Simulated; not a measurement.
# PbTe: the cell at several levels of theory, part 2 of 4

The system is PbTe (GeS-type puckered monolayer), a generated structure that needn't be the ground state.

Plane waves. The steps go on from the part before.

### Step 3. Relaxing with r2SCAN

Start: the result of step 2.

input.yaml

```yaml
crystal:
  lattice:
    - [4.6522833018, 0.0, 0.0]
    - [0.0, 4.6476229396, 0.0]
    - [0.0, 0.0, 29.5429140992]
  atoms:
    - { symbol: Pb, position: [0.0501904556, 0.0, 0.3673929432] }
    - { symbol: Te, position: [0.5498095444, 0.5, 0.378046785] }
    - { symbol: Pb, position: [0.5501904556, 0.5, 0.2757392791] }
    - { symbol: Te, position: [0.0498095444, 0.0, 0.2650854374] }
  periodic: [true, true, false]
kpoints:
  mp_grid: { grid: [6, 6, 1] }
hamiltonian:
  xc: r2scan
scf:
  occupations: { method: fermi_dirac, width: 0.02 }
relax:
  f_tol: 0.005
  cell: {}
```

Output:

```text
Engine: dft, x86_64-unknown-linux-gnu
Pseudopotentials: kind: paw
Pseudopotential: Pb, paw, valence charge 14, recommended cutoff 500 eV (meta_gga), Pb.paw
Pseudopotential: Te, paw, valence charge 16, recommended cutoff 500 eV (meta_gga), Te.paw
Functional definition: r2SCAN
  parameter k0 = 0.174
  parameter k1 = 0.065
  parameter a1 = 4.9479
  exchange = r2scan_x(k0 = k0, k1 = k1, a1 = a1)
  correlation = r2scan_c
Crystal: 4 atoms, lattice volume = 638.779 Å³
Basis set: ecut = 500 eV, 16167 PW (Γ), exchange–correlation on 144×144×864 points (64 copies of the dense FFT grid, shifted against one another)
Bands: 36, of which v1, the nominal top of the filled ones, is band 30 counted from 1 (29 counted from 0)
Symmetry: 4 space group operations
Space group: Pmn21 (ITA 31), of the structure as read, at distance tolerance 8.6e-5 Å
k-points: 16 of 36 (time reversal used)
Non-local potential: Pb, projectors of the file, l = 0: 2, l = 1: 2, l = 2: 2, l = 3: 2
Non-local potential: Te, projectors of the file, l = 0: 2, l = 1: 2, l = 2: 2, l = 3: 2
PAW form: soft (Blöchl's): semilocal exchange-correlation on the pseudo side does not see the compensation charge
PAW frozen core: Pb, regenerated for the run's functional (the file was generated under x = pbe(κ = 0.804, μ = 0.2195149727645171), c = pbe(β = 0.06672455060314922))
PAW frozen core: Te, regenerated for the run's functional (the file was generated under x = pbe(κ = 0.804, μ = 0.2195149727645171), c = pbe(β = 0.06672455060314922))
PAW one-centre angular grid: Pb, 590 points (default); XC on 160 Gauss nodes
PAW one-centre angular grid: Te, 590 points (default); XC on 160 Gauss nodes
Initial density: superposition of atomic densities (neutral atoms: chi_scale 0, normalization atom), corrected by the library's trained network
Initial wavefunctions: pseudopotential atomic-orbital guess
Functional: x = r2scan, c = r2scan; τ floored in thin density (d = 2e-4 eV/Å³)
SCF iter   1: F=—  HF=-37832.940665 eV  |F-HF|=—  |Δ(HF+E_count)|=         —  Δρ=2.31e-3  dr2=3.24e-2  dr2_τ=4.31e-3  ethr=1.77e-3  ⟨swp⟩=15.2  Hψ=3663  notcnv=0
preconditioner: auto → Resta (q_TF=auto, 1.839 Å⁻¹)  ε∞=1.4  [insulator: Δε(μ)=1.857 eV  Ē_g=14.390 eV  σ=0.020 eV  W_gap=1.00  n_scr=60 (ndim 8)  ℏωp=9.3 eV  f_vac=0.744  D(μ)=0.00/eV (n_scr^D=0)  ε∞_Penn≈1.4  vacuum switching on, ρ_ref=1.5e-2 e/Å³]
SCF iter   2: F=—  HF=-37832.944800 eV  |F-HF|=—  |Δ(HF+E_count)|=   4.14e-3  Δρ=7.79e-4  dr2=3.26e-3  dr2_τ=1.99e-4  ethr=5.40e-5  ⟨swp⟩=4.2  Hψ=1441  notcnv=0  defer=29
SCF iter   3: F=—  HF=-37832.946050 eV  |F-HF|=—  |Δ(HF+E_count)|=   1.25e-3  Δρ=2.79e-4  dr2=9.79e-4  dr2_τ=1.17e-5  ethr=5.44e-6  ⟨swp⟩=2.8  Hψ=1159  notcnv=0  defer=29
SCF iter   4: F=—  HF=-37832.946289 eV  |F-HF|=—  |Δ(HF+E_count)|=   2.38e-4  Δρ=1.22e-4  dr2=1.11e-4  dr2_τ=5.29e-6  ethr=1.63e-6  ⟨swp⟩=3.9  Hψ=1341  notcnv=0  defer=29
SCF iter   5: F=—  HF=-37832.946124 eV  |F-HF|=—  |Δ(HF+E_count)|=   1.65e-4  Δρ=4.09e-5  dr2=1.11e-5  dr2_τ=3.47e-7  ethr=1.85e-7  ⟨swp⟩=3.6  Hψ=1173  notcnv=0  defer=29
SCF iter   6: F=—  HF=-37832.946619 eV  |F-HF|=—  |Δ(HF+E_count)|=   4.95e-4  Δρ=1.24e-5  dr2=1.10e-6  dr2_τ=4.69e-8  ethr=1.85e-8  ⟨swp⟩=3.2  Hψ=1053  notcnv=0  defer=29
SCF iter   7: F=-37832.946620 eV  HF=-37832.946620 eV  |F-HF|=9.22e-8  |Δ(HF+E_count)|=   9.85e-7  Δρ=2.18e-6  dr2=2.37e-8  dr2_τ=1.14e-9  ethr=1.67e-10  ⟨swp⟩=5.8  Hψ=2987  notcnv=0
SCF 1 converged in 7 iterations: F = -37832.946620 eV  dr2 = 2.37e-8
relax step   1: F+E_penalty+E_count = -37832.94661980 eV  Δ(F+E_penalty+E_count) = +0.000e0 eV  max|allowed force component| = 1.103e-1 eV/Å  Δτ_max = 0.0000 Å  P = -0.372 N/m  Ω = 638.779 Å³  fix = [c, alpha, beta]  reactions: c -0.000 N/m  (7 SCF iters, dr2 threshold 1.00e-7 eV, accepted)
Crystal: 4 atoms, lattice volume = 634.532 Å³
Basis set: ecut = 500 eV, 16111 PW (Γ), exchange–correlation on 144×144×864 points (64 copies of the dense FFT grid, shifted against one another)
Initial density: handed on by an earlier stage of this run
Initial wavefunctions: those handed on with the density
iter 1 solved again at ethr=4.22e-6 eV; its pass at ethr=3.10e-3 eV (dr2=2.53e-3 eV) is discarded
SCF iter   1: F=—  HF=-37832.928687 eV  |F-HF|=—  |Δ(HF+E_count)|=         —  Δρ=5.37e-4  dr2=2.66e-3  dr2_τ=3.17e-2  ethr=4.22e-6  ⟨swp⟩=4.1  Hψ=3773  notcnv=0  defer=1
preconditioner: auto → Resta (q_TF=auto, 1.842 Å⁻¹)  ε∞=1.4  [insulator: Δε(μ)=1.870 eV  Ē_g=14.402 eV  σ=0.020 eV  W_gap=1.00  n_scr=60 (ndim 8)  ℏωp=9.3 eV  f_vac=0.748  D(μ)=0.00/eV (n_scr^D=0)  ε∞_Penn≈1.4  vacuum switching on, ρ_ref=1.5e-2 e/Å³]
SCF iter   2: F=—  HF=-37832.950536 eV  |F-HF|=—  |Δ(HF+E_count)|=   2.18e-2  Δρ=2.96e-4  dr2=4.54e-4  dr2_τ=2.68e-5  ethr=4.22e-6  ⟨swp⟩=3.0  Hψ=1290  notcnv=0
SCF iter   3: F=—  HF=-37832.950626 eV  |F-HF|=—  |Δ(HF+E_count)|=   8.92e-5  Δρ=1.45e-4  dr2=1.05e-4  dr2_τ=2.31e-6  ethr=7.56e-7  ⟨swp⟩=2.9  Hψ=1145  notcnv=0
SCF iter   4: F=—  HF=-37832.950932 eV  |F-HF|=—  |Δ(HF+E_count)|=   3.06e-4  Δρ=2.75e-5  dr2=1.51e-5  dr2_τ=3.30e-7  ethr=1.76e-7  ⟨swp⟩=3.3  Hψ=1044  notcnv=0
SCF iter   5: F=—  HF=-37832.950930 eV  |F-HF|=—  |Δ(HF+E_count)|=   1.96e-6  Δρ=1.18e-5  dr2=4.98e-7  dr2_τ=4.28e-8  ethr=2.51e-8  ⟨swp⟩=3.0  Hψ=992  notcnv=0
SCF iter   6: F=-37832.950931 eV  HF=-37832.950931 eV  |F-HF|=5.35e-8  |Δ(HF+E_count)|=   4.95e-7  Δρ=3.75e-6  dr2=7.91e-8  dr2_τ=4.16e-9  ethr=6.67e-10  ⟨swp⟩=6.9  Hψ=2561  notcnv=0
SCF 2 converged in 6 iterations: F = -37832.950931 eV  dr2 = 7.91e-8
relax step   2: F+E_penalty+E_count = -37832.95093056 eV  Δ(F+E_penalty+E_count) = -4.311e-3 eV  max|allowed force component| = 6.156e-2 eV/Å  Δτ_max = 0.0412 Å  P = +0.019 N/m  Ω = 634.532 Å³  energy of the carried Pulay correction = +5.861e-5 eV  fix = [c, alpha, beta]  reactions: c +0.000 N/m  (6 SCF iters, dr2 threshold 4.00e-7 eV, accepted)
Crystal: 4 atoms, lattice volume = 635.012 Å³
Basis set: ecut = 500 eV, 16119 PW (Γ), exchange–correlation on 144×144×864 points (64 copies of the dense FFT grid, shifted against one another)
iter 1 solved again at ethr=5.95e-7 eV; its pass at ethr=3.10e-3 eV (dr2=3.57e-4 eV) is discarded
SCF iter   1: F=—  HF=-37832.940222 eV  |F-HF|=—  |Δ(HF+E_count)|=         —  Δρ=2.04e-4  dr2=3.66e-4  dr2_τ=9.20e-3  ethr=5.95e-7  ⟨swp⟩=3.9  Hψ=3285  notcnv=0
preconditioner: auto → Resta (q_TF=auto, 1.841 Å⁻¹)  ε∞=1.4  [insulator: Δε(μ)=1.899 eV  Ē_g=14.390 eV  σ=0.020 eV  W_gap=1.00  n_scr=60 (ndim 8)  ℏωp=9.3 eV  f_vac=0.748  D(μ)=0.00/eV (n_scr^D=0)  ε∞_Penn≈1.4  vacuum switching on, ρ_ref=1.5e-2 e/Å³]
SCF iter   2: F=—  HF=-37832.951379 eV  |F-HF|=—  |Δ(HF+E_count)|=   1.12e-2  Δρ=1.41e-4  dr2=3.43e-4  dr2_τ=2.54e-6  ethr=5.95e-7  ⟨swp⟩=3.2  Hψ=1133  notcnv=0
SCF iter   3: F=—  HF=-37832.951472 eV  |F-HF|=—  |Δ(HF+E_count)|=   9.37e-5  Δρ=8.58e-5  dr2=5.65e-5  dr2_τ=1.34e-6  ethr=5.72e-7  ⟨swp⟩=3.5  Hψ=970  notcnv=0
SCF iter   4: F=—  HF=-37832.951693 eV  |F-HF|=—  |Δ(HF+E_count)|=   2.21e-4  Δρ=2.64e-5  dr2=6.30e-6  dr2_τ=2.37e-7  ethr=9.42e-8  ⟨swp⟩=3.5  Hψ=1332  notcnv=0
SCF iter   5: F=—  HF=-37832.951693 eV  |F-HF|=—  |Δ(HF+E_count)|=   1.20e-7  Δρ=8.70e-6  dr2=9.10e-7  dr2_τ=3.33e-8  ethr=1.05e-8  ⟨swp⟩=3.1  Hψ=1161  notcnv=0
SCF iter   6: F=-37832.951693 eV  HF=-37832.951693 eV  |F-HF|=6.32e-8  |Δ(HF+E_count)|=   3.50e-8  Δρ=3.42e-6  dr2=1.21e-7  dr2_τ=9.87e-10  ethr=3.95e-10  ⟨swp⟩=7.0  Hψ=2478  notcnv=0
SCF 3 converged in 6 iterations: F = -37832.951693 eV  dr2 = 1.21e-7
relax step   3: F+E_penalty+E_count = -37832.95169265 eV  Δ(F+E_penalty+E_count) = -7.621e-4 eV  max|allowed force component| = 8.142e-3 eV/Å  Δτ_max = 0.0135 Å  P = -0.034 N/m  Ω = 635.012 Å³  energy of the carried Pulay correction = +5.196e-5 eV  fix = [c, alpha, beta]  reactions: c -0.000 N/m  (6 SCF iters, dr2 threshold 2.37e-7 eV, accepted)
Crystal: 4 atoms, lattice volume = 634.617 Å³
iter 1 solved again at ethr=5.10e-8 eV; its pass at ethr=3.10e-3 eV (dr2=3.06e-5 eV) is discarded
SCF iter   1: F=—  HF=-37832.950349 eV  |F-HF|=—  |Δ(HF+E_count)|=         —  Δρ=7.10e-5  dr2=2.91e-5  dr2_τ=8.68e-4  ethr=5.10e-8  ⟨swp⟩=4.7  Hψ=3482  notcnv=0
preconditioner: auto → Resta (q_TF=auto, 1.841 Å⁻¹)  ε∞=1.4  [insulator: Δε(μ)=1.887 eV  Ē_g=14.390 eV  σ=0.020 eV  W_gap=1.00  n_scr=60 (ndim 8)  ℏωp=9.3 eV  f_vac=0.748  D(μ)=0.00/eV (n_scr^D=0)  ε∞_Penn≈1.4  vacuum switching on, ρ_ref=1.5e-2 e/Å³]
SCF iter   2: F=—  HF=-37832.951286 eV  |F-HF|=—  |Δ(HF+E_count)|=   9.36e-4  Δρ=4.34e-5  dr2=3.14e-5  dr2_τ=2.22e-7  ethr=4.85e-8  ⟨swp⟩=3.2  Hψ=1229  notcnv=0
SCF iter   3: F=—  HF=-37832.951279 eV  |F-HF|=—  |Δ(HF+E_count)|=   6.24e-6  Δρ=2.62e-5  dr2=3.89e-6  dr2_τ=1.65e-7  ethr=4.85e-8  ⟨swp⟩=3.2  Hψ=944  notcnv=0
SCF iter   4: F=—  HF=-37832.951751 eV  |F-HF|=—  |Δ(HF+E_count)|=   4.72e-4  Δρ=9.64e-6  dr2=5.80e-7  dr2_τ=2.65e-8  ethr=6.48e-9  ⟨swp⟩=2.6  Hψ=1101  notcnv=0
SCF iter   5: F=—  HF=-37832.951751 eV  |F-HF|=—  |Δ(HF+E_count)|=   8.44e-8  Δρ=2.73e-6  dr2=1.30e-7  dr2_τ=1.85e-9  ethr=9.66e-10  ⟨swp⟩=3.0  Hψ=1213  notcnv=0
SCF iter   6: F=—  HF=-37832.951751 eV  |F-HF|=—  |Δ(HF+E_count)|=   1.20e-8  Δρ=1.09e-6  dr2=1.65e-8  dr2_τ=6.04e-11  ethr=2.17e-10  ⟨swp⟩=3.0  Hψ=953  notcnv=0
SCF iter   7: F=-37832.951751 eV  HF=-37832.951751 eV  |F-HF|=1.09e-9  |Δ(HF+E_count)|=   2.52e-9  Δρ=3.02e-7  dr2=1.56e-9  dr2_τ=1.08e-11  ethr=6.90e-12  ⟨swp⟩=6.9  Hψ=2626  notcnv=0
SCF 4 converged in 7 iterations: F = -37832.951751 eV  dr2 = 1.56e-9
relax step   4: F+E_penalty+E_count = -37832.95175129 eV  Δ(F+E_penalty+E_count) = -5.864e-5 eV  max|allowed force component| = 1.204e-3 eV/Å  Δτ_max = 0.0038 Å  P = -0.018 N/m  Ω = 634.617 Å³  energy of the carried Pulay correction = +5.743e-5 eV  fix = [c, alpha, beta]  reactions: c -0.000 N/m  (7 SCF iters, dr2 threshold 4.14e-9 eV, accepted)
Initial wavefunctions: pseudopotential atomic-orbital guess (no wavefunctions were taken with the density)
iter 1 solved again at ethr=1.89e-6 eV; its pass at ethr=3.10e-3 eV (dr2=1.13e-3 eV) is discarded
SCF iter   1: F=—  HF=-37832.951218 eV  |F-HF|=—  |Δ(HF+E_count)|=         —  Δρ=1.81e-6  dr2=1.85e-8  dr2_τ=1.10e-8  ethr=1.89e-6  ⟨swp⟩=5.4  Hψ=5722  notcnv=0
eigensolver tolerance schedule: the retry pair's looser diagonalisation over-reported the residual by 61132.00 of it (diagonalisation noise at an unbounded share of the residual, at the tolerance the schedule requests for it); recorded, not acted on — ethr = c·dr2/N_el stays at c = 1.0e-1
preconditioner: auto → Resta (q_TF=auto, 1.841 Å⁻¹)  ε∞=1.4  [insulator: Δε(μ)=1.889 eV  Ē_g=14.390 eV  σ=0.020 eV  W_gap=1.00  n_scr=60 (ndim 8)  ℏωp=9.3 eV  f_vac=0.748  D(μ)=0.00/eV (n_scr^D=0)  ε∞_Penn≈1.4  vacuum switching on, ρ_ref=1.5e-2 e/Å³]
SCF iter   2: F=—  HF=-37832.951699 eV  |F-HF|=—  |Δ(HF+E_count)|=   4.80e-4  Δρ=1.08e-6  dr2=2.00e-8  dr2_τ=1.70e-9  ethr=3.09e-11  ⟨swp⟩=6.6  Hψ=2394  notcnv=0
SCF iter   3: F=—  HF=-37832.951699 eV  |F-HF|=—  |Δ(HF+E_count)|=   3.38e-9  Δρ=6.90e-7  dr2=2.95e-9  dr2_τ=4.86e-10  ethr=3.09e-11  ⟨swp⟩=2.3  Hψ=739  notcnv=0
SCF iter   4: F=—  HF=-37832.951699 eV  |F-HF|=—  |Δ(HF+E_count)|=  4.15e-10  Δρ=2.56e-7  dr2=6.92e-10  dr2_τ=3.35e-11  ethr=4.91e-12  ⟨swp⟩=2.4  Hψ=925  notcnv=0
SCF iter   5: F=—  HF=-37832.951699 eV  |F-HF|=—  |Δ(HF+E_count)|=  5.82e-11  Δρ=6.15e-8  dr2=6.18e-11  dr2_τ=4.69e-12  ethr=1.15e-12  ⟨swp⟩=3.4  Hψ=1122  notcnv=0
SCF iter   6: F=-37832.951699 eV  HF=-37832.951699 eV  |F-HF|=7.28e-12  |Δ(HF+E_count)|=    0.00e0  Δρ=1.81e-8  dr2=7.26e-12  dr2_τ=3.09e-13  ethr=1.00e-12  ⟨swp⟩=11.9  Hψ=3759  notcnv=0
SCF 5 converged in 6 iterations: F = -37832.951699 eV  dr2 = 7.26e-12
relax step   5: F+E_penalty+E_count = -37832.95169865 eV  Δ(F+E_penalty+E_count) = +5.264e-5 eV  max|allowed force component| = 1.216e-3 eV/Å  Δτ_max = 0.0000 Å  P = -0.018 N/m  Ω = 634.617 Å³  fix = [c, alpha, beta]  reactions: c -0.000 N/m  stress off target by 2.14e-2 N/m on what of the cell is left free  SCF on the basis re-selected at this cell (its energy is not comparable with the rows above)  (6 SCF iters)
basis re-selected at this cell: Δ(F+E_penalty+E_count) = +5.264e-5 eV, ΔP = -0.000 N/m vs the last step (what re-selecting the basis moved, of the pressure what is left beyond the Pulay correction that the steps carried, after the strain that the cell walked since its last selection, with what the two solves' SCF thresholds leave and, on support functions, any second-order correction that the steps lacked; it is no measure of the basis error at this ecutwfc). This SCF's stress stands 2.14e-2 N/m from its target on what of the cell is left free (relax.cell.stress_2d_tol is 5.00e-2 N/m) and its largest allowed force component is 1.22e-3 eV/Å (relax.f_tol is 5.00e-3 eV/Å): within both
SCF converged after 6 iterations
Free energy (F): -37832.951699 eV
Harris-Foulkes:  -37832.951699 eV  (|F-HF|=7.28e-12)
Internal energy: -37832.951699 eV  (E = F + TS)
E sigma→0 (E₀):  -37832.951699 eV
Fermi energy:    -3.926730 eV
--- Per-component energies (eV) ---
  E_band       = -1457.778990
  E_kinetic    = 933.523796
  E_local      = -89028.182381  (includes V_loc(G=0)·N_el)
  E_nonlocal   = 81.009000
  E_hartree    = 44249.468517
  E_xc         = -646.364185
  E_vxc        = -512.961343  (∫ρ·V_xc dr)
  E_paw        = -30237.775245  (= ΣΔE_a)
  E_vpaw       = -1465.348480  (= ΣTr[D̂ρ^β])
  E_aug_tail   = -0.000042  (compensation charges beyond the density's cutoff)
  E_vtau       = 35.243114  (kinetic-family band-sum trace: ∫τ·v_τ [+ j·A + Jᵃ·Aᵃ] dr)
  E_ewald      = 36812.868126
  E_core_change = 2.500716  (= ΣΔE_core)
  E_smearing   = -0.000000  (= −TS)
  E_closure    = -0.000000  (closes the sum)
  Σ components = -37832.951699   (vs F -37832.951699, Δ=0.00e0)
--- Forces (eV/Å), atoms counted from 1 ---
  atom   1  Pb    -0.00024753    -0.00000000     0.00067102
  atom   2  Te     0.00024756     0.00000000     0.00121588
  atom   3  Pb    -0.00024753    -0.00000000    -0.00067102
  atom   4  Te     0.00024756     0.00000000    -0.00121588
  max |Σ_I F_I| component: 5.45e-8 eV/Å
--- 2D stress c σ (N/m, compression-positive) ---
       -0.021387       0.000000       0.000000
        0.000000      -0.014654       0.000000
        0.000000       0.000000      -0.000000
  P = ½ c Tr σ = -0.0180 N/m
--- Band table (eV; the first three rows and the last of 16) ---
  k-point 0: bands = ["-41.4513", "-41.4511", "-41.4409", "-41.4408", "-41.4406", "-41.4404", "-41.4404", "-41.4403", "-41.4345", "-41.4344", "-22.0397", "-21.9816", "-21.9782", "-21.9763", "-21.9690", "-21.9658", "-21.9658", "-21.9611", "-21.9407", "-21.9407", "-16.6757", "-15.3837", "-12.0379", "-10.8891", "-7.6160", "-7.1570", "-7.1538", "-6.1165", "-6.1136", "-5.4207", "-2.5085", "-0.5563 (-0.5563°)", "-0.2295 (-0.2411°)", "-0.1844 (-0.1844°)", "-0.1833", "0.1282"]
  k-point 1: bands = ["-41.4512", "-41.4511", "-41.4409", "-41.4408", "-41.4406", "-41.4404", "-41.4404", "-41.4404", "-41.4344", "-41.4342", "-22.0326", "-21.9824", "-21.9782", "-21.9780", "-21.9724", "-21.9668", "-21.9651", "-21.9575", "-21.9435", "-21.9405", "-16.5219", "-15.3004", "-12.4020", "-11.2862", "-7.5814", "-6.9346", "-6.8216", "-5.9298", "-5.6638", "-5.4966", "-2.5972", "-1.2794 (-1.2794°)", "-1.1312 (-1.1312°)", "-0.5501", "-0.3544", "-0.2980"]
  k-point 2: bands = ["-41.4511", "-41.4510", "-41.4408", "-41.4408", "-41.4407", "-41.4405", "-41.4404", "-41.4404", "-41.4341", "-41.4340", "-22.0159", "-21.9895", "-21.9851", "-21.9835", "-21.9713", "-21.9633", "-21.9613", "-21.9521", "-21.9493", "-21.9420", "-16.0894", "-15.2049", "-12.9765", "-12.1426", "-7.2475", "-6.3175", "-6.2189", "-5.6782", "-5.5121", "-4.8734", "-2.7678", "-2.6068", "-2.5101", "-1.7766", "-1.6692", "-1.1123"]
  k-point 15: bands = ["-41.4509", "-41.4509", "-41.4410", "-41.4410", "-41.4408", "-41.4408", "-41.4404", "-41.4404", "-41.4335", "-41.4335", "-22.0319", "-22.0319", "-21.9740", "-21.9740", "-21.9689", "-21.9689", "-21.9500", "-21.9500", "-21.9408", "-21.9408", "-15.1306", "-15.1306", "-12.3238", "-12.3238", "-8.7642", "-8.7642", "-7.5670", "-7.5670", "-6.2267", "-6.2267", "-1.2877", "-1.2877", "-0.2887", "-0.2887", "1.1783", "1.1783"]
  ° read free of the cell's end (the report's vacuum.weakly_bound_levels)
--- Relaxed structure (4 steps of the walk, 4 accepted, 1 SCFs on fresh bases) ---
  F+E_penalty+E_count = -37832.95169865 eV   max|allowed force component| = 1.216e-3 eV/Å   (the final SCF, on the basis selected at the relaxed cell)
  cell:  # Å, volume = 634.6172 Å³
    - [4.635564158233611, 7.570660439906475e-19, 8.918706780541059e-82]
    - [7.563076632675835e-19, 4.633998511958122, 1.9416672740019845e-96]
    - [5.6635542420972765e-81, 1.234233289372769e-95, 29.5429140992]
  atoms:
    - { symbol: Pb, position: [0.050173182978710214, 8.275480229788904e-35, 0.3679325066778469] }
    - { symbol: Te, position: [0.5498268170212899, 0.5, 0.3767956458519457] }
    - { symbol: Pb, position: [0.5501731829787102, 0.5, 0.2751997156721531] }
    - { symbol: Te, position: [0.04982681702128979, -1.4594937859809522e-34, 0.2663365764980544] }
```

Wall time 77 s (1 × NVIDIA H100 80GB HBM3 with 1 thread of AMD EPYC 7R13 (Zen 3), shared host); peak host memory 1.4 GiB.

Ionic steps:

```
step  energy change (meV/atom)  largest force (eV/Å)  area (Å²/atom)
   1                       0.0                0.1103           5.406
   2                      -1.1                0.0616           5.370
   3                      -1.3                0.0081           5.374
   4                      -1.3                0.0012           5.370
   5                      -1.3                0.0012           5.370
```

The table lists every geometry solved, with passes on a fresh basis, whose energies don't compare exactly with the rows above.

|  | before | after | change |
| --- | --- | --- | --- |
| a (Å) | 4.652 | 4.636 | -0.36 % |
| area (Å²/atom) | 5.406 | 5.370 | -0.65 % |
| shortest distance (Å) | 3.022 | 3.001 | -0.70 % |
| thickness (Å) | 3.337 | 3.263 | -0.074 Å |

(Continued in part 3 of 4.)
